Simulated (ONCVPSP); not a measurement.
# An ONCV potential for Ni, from input to tests

Aim: build the potential from the settings below, then test how well it stands in for the atom: other configurations, scattering, ghost states and the plane-wave cutoff that it needs.

Method: ONCVPSP 4.0.1.1 (patched build), PBE, scalar-relativistic.

## (1) The design

The settings as typed:

```json
{"element": "nickel (Ni, Z = 28)", "type": "optimised norm-conserving Vanderbilt (ONCV)", "frozen core": "[Ne]", "valence charge": "18", "reference configuration": "3s2 3p6 3d8 4s2", "partial waves": "3s+4s: rc 1.45 bohr, ncon 4, nbas 9, qcut 10.3 1/bohr, 2 projectors; 3p: rc 0.90 bohr, ncon 3, nbas 6, qcut 14.5 1/bohr, 2 projectors, debl 2.4 Ha; 3d: rc 1.15 bohr, ncon 4, nbas 9, qcut 10.9 1/bohr, 2 projectors, debl 2.9 Ha; f scattering state at 0.03 Ha: rc 1.55 bohr, ncon 4, nbas 7, qcut 7.9 1/bohr, 3 projectors, debl 1.9 Ha", "local potential": "polynomial inside 0.70 bohr (lpopt 5, dvloc0 0 Ha)", "core correction": "polynomial model core, fcfact 0.2"}
```

## (2) Generating the potential

Contents of Ni.dat:

```
# ATOM AND REFERENCE CONFIGURATION
# atsym  z   nc   nv     iexc    psfile
  Ni 28.00    3    4        4      upf
#
#   n    l    f
    1    0    2.00
    2    0    2.00
    2    1    6.00
    3    0    2.00
    3    1    6.00
    3    2    8.00
    4    0    2.00
#
# PSEUDOPOTENTIAL AND OPTIMIZATION
# lmax
    3
#
#   l,   rc,      ep,       ncon, nbas, qcut
    0    1.45    0.00    4    9   10.30
    1    0.90    0.00    3    6   14.50
    2    1.15    0.00    4    9   10.90
    3    1.55    0.03    4    7    7.90
#
# LOCAL POTENTIAL
# lloc, lpopt,  rc(5),   dvloc0
    4    5    0.70    0.00
#
# VANDERBILT-KLEINMAN-BYLANDER PROJECTORs
# l, nproj, debl
    0    2    3.40
    1    2    2.40
    2    2    2.90
    3    3    1.90
#
# MODEL CORE CHARGE
# icmod, fcfact, rcfact
    1    0.20    0.00
#
# LOG DERIVATIVE ANALYSIS
# epsh1, epsh2, depsh
   -6.00    5.00    0.04
#
# OUTPUT GRID
# rlmax, drl
    6.00    0.01
#
# TEST CONFIGURATIONS
# ncnf
    4
# nvcnf
#   n    l    f
    4
    3    0    2.00
    3    1    6.00
    3    2    8.00
    4    0    1.00
#
    4
    3    0    2.00
    3    1    6.00
    3    2    8.00
    4    0    0.00
#
    4
    3    0    2.00
    3    1    6.00
    3    2    7.00
    4    0    0.00
#
    4
    3    0    2.00
    3    1    6.00
    3    2    9.00
    4    0    1.00
#
```

Started as:

```bash
$ oncvpsp.x < Ni.dat > Ni.out
```

The output, Ni.out (without the consistency checks and plot data):

```text
ONCVPSP  (Optimized Norm-Conservinng Vanderbilt PSeudopotential)
scalar-relativistic version 4.0.1.1, modified

#   n    l    f        energy (Ha)
    1    0    2.00    -3.0179302E+02
    2    0    2.00    -3.6081658E+01
    2    1    6.00    -3.1041524E+01
    3    0    2.00    -4.0813551E+00
    3    1    6.00    -2.6234603E+00
    3    2    8.00    -3.2611809E-01
    4    0    2.00    -2.0737762E-01

Reference configufation results
  iterations    31
  all-electron total energy (Ha)   -1.52053716D+03

Begin loop to  construct optimized pseudo wave functions
and semi-local pseudopoentials for all angular momenta

Calculating optimized projector #   1

 for l=   0

    Fraction of norm inside rc  0.981227
    Optimizing pswf for qcut=  10.30 a_B^-1,  ecut=  53.03 Ha
    Residual kinetic energy error=  9.90D-09 Ha

    Energy error per electron        Cutoff
         Ha          eV             Ha
         0.01000     0.27211       11.35
         0.00100     0.02721       25.09
         0.00010     0.00272       34.07
         0.00001     0.00027       40.38

Calculating optimized projector #   2

 for l=   0

    Fraction of norm inside rc  0.070351
    Optimizing pswf for qcut=  10.30 a_B^-1,  ecut=  53.03 Ha
    Residual kinetic energy error=  3.28D-08 Ha

    Energy error per electron        Cutoff
         Ha          eV             Ha
         0.01000     0.27211        8.39
         0.00100     0.02721       21.29
         0.00010     0.00272       33.06
         0.00001     0.00027       40.48

WARNING wellstate: negative energy specified for n= 4 l=  1
WARNING scattering state with energy  0.25000000
WARNING will be used for the first projector

   Wellstate for l =  1  n =  4
     eigenvalue =   0.2500
     asymptotic potential =   0.7500
     half-point radius =  3.2325

Calculating optimized projector #   1

 for l=   1

    Fraction of norm inside rc  0.702896
    Optimizing pswf for qcut=  14.48 a_B^-1,  ecut= 104.89 Ha
    Residual kinetic energy error=  1.53D-06 Ha

    Energy error per electron        Cutoff
         Ha          eV             Ha
         0.01000     0.27211       30.59
         0.00100     0.02721       56.73
         0.00010     0.00272       78.79
         0.00001     0.00027       92.19

Calculating optimized projector #   2

 for l=   1

    Fraction of norm inside rc  0.041035
    Optimizing pswf for qcut=  14.48 a_B^-1,  ecut= 104.89 Ha
    Residual kinetic energy error=  1.80D-07 Ha

    Energy error per electron        Cutoff
         Ha          eV             Ha
         0.01000     0.27211       23.51
         0.00100     0.02721       32.55
         0.00010     0.00272       63.32
         0.00001     0.00027       83.48

   Wellstate for l =  2  n =  5
     eigenvalue =   2.5739
     asymptotic potential =   3.0739
     half-point radius =  3.0741

Calculating optimized projector #   1

 for l=   2

    Fraction of norm inside rc  0.696700
    Optimizing pswf for qcut=  10.90 a_B^-1,  ecut=  59.39 Ha
    Residual kinetic energy error=  7.32D-04 Ha

    Energy error per electron        Cutoff
         Ha          eV             Ha
         0.01000     0.27211       49.25
         0.00100     0.02721       58.37
         0.00010     0.00272      204.50
         0.00001     0.00027      249.68

Calculating optimized projector #   2

 for l=   2

    Fraction of norm inside rc  0.065492
    Optimizing pswf for qcut=  10.90 a_B^-1,  ecut=  59.39 Ha
    Residual kinetic energy error=  9.50D-04 Ha

    Energy error per electron        Cutoff
         Ha          eV             Ha
         0.01000     0.27211       48.62
         0.00100     0.02721       59.26
         0.00010     0.00272      130.67
         0.00001     0.00027      273.76

   Wellstate for l =  3  n =  4
     eigenvalue =   0.0300
     asymptotic potential =   0.5300
     half-point radius = 80.3426

   Wellstate for l =  3  n =  5
     eigenvalue =   1.9300
     asymptotic potential =   2.4300
     half-point radius =  4.1676

   Wellstate for l =  3  n =  6
     eigenvalue =   3.8300
     asymptotic potential =   4.3300
     half-point radius =  3.6855

Calculating optimized projector #   1

 for l=   3

    Fraction of norm inside rc  0.000000
    Optimizing pswf for qcut=   7.89 a_B^-1,  ecut=  31.10 Ha
    Residual kinetic energy error=  2.56D-04 Ha

    Energy error per electron        Cutoff
         Ha          eV             Ha
         0.01000     0.27211        0.00
         0.00100     0.02721        0.08
         0.00010     0.00272      146.33

Calculating optimized projector #   2

 for l=   3

    Fraction of norm inside rc  0.067229
    Optimizing pswf for qcut=   7.89 a_B^-1,  ecut=  31.10 Ha
    Residual kinetic energy error=  3.84D-02 Ha

    Energy error per electron        Cutoff
         Ha          eV             Ha
         0.01000     0.27211       41.00
         0.00100     0.02721       74.99
         0.00010     0.00272       87.31
         0.00001     0.00027      117.66

Calculating optimized projector #   3

 for l=   3

    Fraction of norm inside rc  0.144420
    Optimizing pswf for qcut=   7.89 a_B^-1,  ecut=  31.10 Ha
    Residual kinetic energy error=  1.68D-02 Ha

    Energy error per electron        Cutoff
         Ha          eV             Ha
         0.01000     0.27211       34.91
         0.00100     0.02721       47.05
         0.00010     0.00272       67.73
         0.00001     0.00027       86.10

Construct Vanderbilt / Kleinmman-Bylander projectors

B matrix Hermiticity error, ll=   0
   1   2    4.1037E-04

  Orthonormal projector coefficients  1.8473E+01  2.5403E+00

B matrix Hermiticity error, ll=   1
   1   2    3.6342E-04

  Orthonormal projector coefficients  1.2390E+01  1.9147E+00

B matrix Hermiticity error, ll=   2
   1   2   -3.1077E-04

  Orthonormal projector coefficients -8.0890E+00 -4.3122E+00

B matrix Hermiticity error, ll=   3
   1   2    7.1415E-09
   1   3   -2.8529E-08
   2   3    4.3393E-05

  Orthonormal projector coefficients -1.7892E+02 -1.8970E+01 -1.0426E+00

Model core correction analysis
  based on d2Exc/dn_idn_j

d2excae - all-electron derivatives

   -4.362627D-02   -4.039378D-02   -2.900829D-02   -1.524612D-03
   -4.041829D-02   -3.868748D-02   -2.835329D-02   -1.474460D-03
   -2.917902D-02   -2.854180D-02   -2.444055D-02   -1.346851D-03
   -1.788903D-03   -1.839343D-03   -1.856778D-03   -3.097321D-04

d2excps - pseudofunction derivatives with no core correction

   -5.571299D-02   -4.141835D-02   -2.979116D-02   -2.450388D-03
   -4.144457D-02   -3.967684D-02   -3.096482D-02   -1.558140D-03
   -2.996187D-02   -3.115321D-02   -2.606846D-02   -1.262788D-03
   -2.715328D-03   -1.922970D-03   -1.772703D-03   -3.653827D-04

rms 2nd derivative error    3.244539E-03

Polynomial model core charge

d2excps - pseudofunction derivatives with core correction

   -3.955887D-02   -3.752467D-02   -2.893725D-02   -1.456429D-03
   -3.754894D-02   -3.798588D-02   -3.053005D-02   -1.319255D-03
   -2.910761D-02   -3.071840D-02   -2.603669D-02   -1.205228D-03
   -1.720648D-03   -1.684074D-03   -1.715139D-03   -3.044909D-04

rms 2nd derivative error    1.688792E-03

Pseudoatom total energy -168.478025

Diagnostic tests using Vanderbilt-Kleinman-Bylander pseudopotentials
  1 or more projectors used as specified by nproj input data

   l    rcore       rmatch      e in        delta e   norm test  slope test

   0   1.4520967   1.4961855  -4.0813551   0.0000054   1.0002268   1.0001976
   0   1.4520967   1.4961855  -0.2073776   0.0000027   1.0000270   1.0000202

   1   0.9052219   0.9327064  -2.6234603  -0.0000378   1.0001980   1.0002535
   1   0.9052219   0.9327064   0.2500000   0.0000316   1.0004523   1.0004523

   2   1.1568373   1.1919613  -0.3261181  -0.0000072   1.0001221   1.0001292
   2   1.1568373   1.1919613   2.5738819   0.0000437   1.0003352   1.0003352

   3   1.5508626   1.5979501   0.0300000   0.0000195   1.0000391   1.0000391
   3   1.5508626   1.5979501   1.9300000   0.0000557   1.0000805   1.0000805
   3   1.5508626   1.5979501   3.8300000   0.0000609   1.0001770   1.0001770

 Testing for bound ghosts
   n   l    E NL Schr. Eq   E Basis Diag.   E Cutoff

   1   0       -4.081350       -4.081349    166.64
   2   0       -0.207375       -0.131763    166.64

   2   1       -2.623498       -2.621926    188.46

   3   2       -0.326125       -0.317406    331.11

       3                     -150.197074    159.45  WARNING - GHOST(-)

 Testing for highly-localized positive-energy ghosts
       l    <radius>/rc     E Basis Diag.   E Cutoff

Test configuration 0

   n   l     f        eae           eps        diff
   1   0  2.0000 -301.79302479
   2   0  2.0000  -36.08165790
   2   1  6.0000  -31.04152425
   3   0  2.0000   -4.08135507   -4.08134970    5.37D-06
   3   1  6.0000   -2.62346029   -2.62349810   -3.78D-05
   3   2  8.0000   -0.32611809   -0.32612530   -7.21D-06
   4   0  2.0000   -0.20737762   -0.20737489    2.74D-06

    Total energies and differences
      AE_ref= -1.52053716D+03  AE_tst= -1.52053716D+03  dif=  0.00D+00
      PS_ref= -1.68478025D+02  PS_tst= -1.68478025D+02  dif=  9.95D-13
      PSP excitation error= -9.95D-13

Test configuration 1

   n   l     f        eae           eps        diff
   1   0  2.0000 -302.12970706
   2   0  2.0000  -36.41105929
   2   1  6.0000  -31.37153017
   3   0  2.0000   -4.41610021   -4.41633472   -2.35D-04
   3   1  6.0000   -2.95872329   -2.95874491   -2.16D-05
   3   2  8.0000   -0.65871516   -0.65893168   -2.17D-04
   4   0  1.0000   -0.48450941   -0.48445190    5.75D-05

    Total energies and differences
      AE_ref= -1.52053716D+03  AE_tst= -1.52019455D+03  dif=  3.43D-01
      PS_ref= -1.68478025D+02  PS_tst= -1.68135405D+02  dif=  3.43D-01
      PSP excitation error= -8.63D-06

Test configuration 2

   n   l     f        eae           eps        diff
   1   0  2.0000 -302.52322818
   2   0  2.0000  -36.79354193
   2   1  6.0000  -31.75492161
   3   0  2.0000   -4.80484065   -4.80572722   -8.87D-04
   3   1  6.0000   -3.34774717   -3.34789408   -1.47D-04
   3   2  8.0000   -1.04241554   -1.04300350   -5.88D-04

    Total energies and differences
      AE_ref= -1.52053716D+03  AE_tst= -1.51955692D+03  dif=  9.80D-01
      PS_ref= -1.68478025D+02  PS_tst= -1.67497806D+02  dif=  9.80D-01
      PSP excitation error=  2.27D-05

Test configuration 3

   n   l     f        eae           eps        diff
   1   0  2.0000 -303.27509033
   2   0  2.0000  -37.56643301
   2   1  6.0000  -32.52586860
   3   0  2.0000   -5.53382286   -5.53679264   -2.97D-03
   3   1  6.0000   -4.06840434   -4.06914877   -7.44D-04
   3   2  7.0000   -1.72953876   -1.72826163    1.28D-03

    Total energies and differences
      AE_ref= -1.52053716D+03  AE_tst= -1.51818005D+03  dif=  2.36D+00
      PS_ref= -1.68478025D+02  PS_tst= -1.66120897D+02  dif=  2.36D+00
      PSP excitation error= -1.37D-05

Test configuration 4

   n   l     f        eae           eps        diff
   1   0  2.0000 -301.61056432
   2   0  2.0000  -35.87778085
   2   1  6.0000  -30.83974589
   3   0  2.0000   -3.89575397   -3.89561266    1.41D-04
   3   1  6.0000   -2.44273859   -2.44216602    5.73D-04
   3   2  9.0000   -0.17070397   -0.17082748   -1.24D-04
   4   0  1.0000   -0.16510629   -0.16490340    2.03D-04

    Total energies and differences
      AE_ref= -1.52053716D+03  AE_tst= -1.52059584D+03  dif= -5.87D-02
      PS_ref= -1.68478025D+02  PS_tst= -1.68536889D+02  dif= -5.89D-02
      PSP excitation error=  1.91D-04
```

Wall time 7.5 s (1 thread of Neoverse-N1, shared host).

The projector energies used in the p channel were -2.623, 0.250 Ha; the program set a typed value aside.

All-electron and pseudo partial waves u(r) = r·R(r), from the program's wave files:

```
r (bohr)    3p AE   3p PS   3d AE   3d PS
   0.078  -0.5010  0.0460  0.0536  0.0082
   0.155  -0.6094  0.1743  0.2309  0.0595
   0.232  -0.2505  0.3665  0.4529  0.1787
   0.310   0.2461  0.5954  0.6557  0.3662
   0.388   0.6791  0.8229  0.8091  0.5935
   0.465   0.9790  1.0123  0.9090  0.8134
   0.542   1.1506  1.1430  0.9633  0.9853
   0.620   1.2184  1.2058  0.9817  1.0840
   0.698   1.2095  1.2030  0.9733  1.1048
   0.775   1.1525  1.1508  0.9474  1.0650
   0.852   1.0679  1.0676  0.9106  0.9888
   0.930   0.9682  0.9680  0.8668  0.9023
   1.008   0.8646  0.8645  0.8198  0.8284
   1.085   0.7646  0.7645  0.7724  0.7729
   1.162   0.6703  0.6702  0.7254  0.7253
   1.240   0.5827  0.5826  0.6792  0.6791
   1.318   0.5037  0.5036  0.6350  0.6349
   1.395   0.4343  0.4342  0.5935  0.5934
   1.472   0.3732  0.3731  0.5543  0.5543
   1.550   0.3191  0.3190  0.5171  0.5170
   1.628   0.2722  0.2721  0.4823  0.4822
   1.705   0.2322  0.2321  0.4502  0.4501
   1.782   0.1977  0.1977  0.4203  0.4202
   1.860   0.1678  0.1677  0.3921  0.3920
   1.938   0.1422  0.1422  0.3658  0.3658
   2.015   0.1206  0.1206  0.3417  0.3416
```

Densities times 4π (e/bohr³); a dash where the program caps the true core:

```
r (bohr)  pseudo valence  true core  model core
   0.078           20.86          –       364.3
   0.232           36.52          –       236.1
   0.388           59.09       47.8       46.35
   0.542           62.43      3.412       3.412
   0.698            43.4     0.2223      0.2223
   0.852           23.04    0.01477     0.01477
   1.008           11.13  0.0009628   0.0009628
   1.162           5.742  6.644e-05   6.644e-05
   1.318             3.1   4.52e-06    4.52e-06
   1.472           1.803  3.364e-07   3.364e-07
   1.628           1.121          0           0
   1.782          0.7503          0           0
   1.938          0.5285          0           0
```

## (3) Transferability, from the output's test configurations

The tests as a table, with energies relative to 3s2 3p6 3d8 4s2.

| valence configuration | charge | ΔE all-electron (eV) | error AE − PS (meV) |
| --- | --- | --- | --- |
| 3s2 3p6 3d8 4s1 | +1 | 9.323 | -0.2 |
| 3s2 3p6 3d8 4s0 | +2 | 26.674 | +0.6 |
| 3s2 3p6 3d7 4s0 | +3 | 64.140 | -0.4 |
| 3s2 3p6 3d9 4s1 | 0 | -1.597 | +5.2 |

## (4) Scattering by logarithmic derivatives

Taken from the files of the generation run. The phase is arctan(r·R′/R) of the radial function R, unwrapped, with energies in Ha. A pole is an energy at which the radial function vanishes at the test radius. The pseudo phase is shifted by a multiple of π to meet the all-electron one at the reference energy. Levels narrower than the energy grid can be missing from the poles. The last column is the largest difference on the grid between −0.5 and +0.5 Ha.

| channel | radius (bohr) | reference (Ha) | poles AE | poles PS | window around the reference with phases within 0.05 rad (Ha) | largest difference near zero (rad) |
| --- | --- | --- | --- | --- | --- | --- |
| s | 1.47 | -0.21 | -3.85 | -3.85 | the whole range | 0.000 |
| p | 0.92 | -2.62 | 1.29 | 1.29 | the whole range | 0.000 |
| d | 1.17 | -0.33 | 1.01 | 1.01 | the whole range | 0.000 |
| f | 1.57 | 0.03 | none | none | the whole range | 0.000 |

Phases (rad) along the scan:

```
E (Ha)    s AE    s PS    p AE    p PS
 -5.96   1.237   1.237   0.442   0.442
 -5.40   1.167   1.167   0.169   0.169
 -4.84   0.971   0.971  -0.170  -0.170
 -4.28  -0.815  -0.815  -0.513  -0.513
 -3.72  -1.636  -1.636  -0.796  -0.796
 -3.16  -1.778  -1.778  -1.004  -1.004
 -2.60  -1.862  -1.862  -1.152  -1.152
 -2.04  -1.942  -1.942  -1.260  -1.260
 -1.48  -2.039  -2.039  -1.342  -1.342
 -0.92  -2.181  -2.181  -1.406  -1.406
 -0.36  -2.416  -2.416  -1.458  -1.458
  0.20  -2.833  -2.833  -1.502  -1.502
  0.76  -3.432  -3.433  -1.539  -1.539
  1.32  -3.923  -3.924  -1.573  -1.573
  1.88  -4.204  -4.205  -1.603  -1.603
  2.44  -4.364  -4.365  -1.631  -1.631
  3.00  -4.464  -4.466  -1.659  -1.659
  3.56  -4.533  -4.536  -1.686  -1.686
  4.12  -4.584  -4.587  -1.713  -1.713
  4.68  -4.624  -4.628  -1.742  -1.742
```

## (5) Plane-wave cutoff and ghosts

From the same output: the cutoffs (Ha) at which the residual kinetic energy of the hardest occupied pseudo-wave falls to 1 and 0.1 mHa per electron are 58 Ha and 204 Ha.

The program's own ghost test: GHOST(-) flagged for f at -4087.1 eV; no localised positive-energy state flagged.

Cutoff (Ha) at which the first wave of each channel reaches a given error (Ha per electron):

```
  error     s     p      d      f
1.0e-02  11.4  30.6   49.3    0.0
3.2e-03  14.2  35.1   53.5    0.0
1.0e-03  25.1  56.7   58.4    0.1
3.2e-04  30.0  69.6   98.0    5.9
1.0e-04  34.1  78.8  204.5  146.3
```

## (6) What came out

```
                                                quantity                          value
  cutoffs for 1 and 0.1 mHa per electron, occupied waves               58 Ha and 204 Ha
                                            bound ghosts               f at -4087.07 eV
                                          GHOST(+) flags             none at low energy
                            largest test error (AE − PS)  +5.2 meV, for 3s2 3p6 3d9 4s1
largest phase difference near zero energy, channels read                      0.000 rad
 rms error of d²Exc/dn², without and with the model core              3.24 and 1.69 mHa
                 projector energies reset by the program            p: -2.623, 0.250 Ha
```

What this shows: It has a bound ghost (f), a state that the atom doesn't have, and that rules the file out. By total energies transferability is good: the largest error is 5.2 meV on 1.6 eV, for 3s2 3p6 3d9 4s1. Atomic tests can pass in spite of a ghost, since they solve only for the levels asked. By its cutoff, 58 Ha for the looser tolerance, it is hard. The tighter tolerance needs 204 Ha, and converged work needs a cutoff nearer that. Near zero energy the phases of the channels with partial waves agree within 0.001 rad.
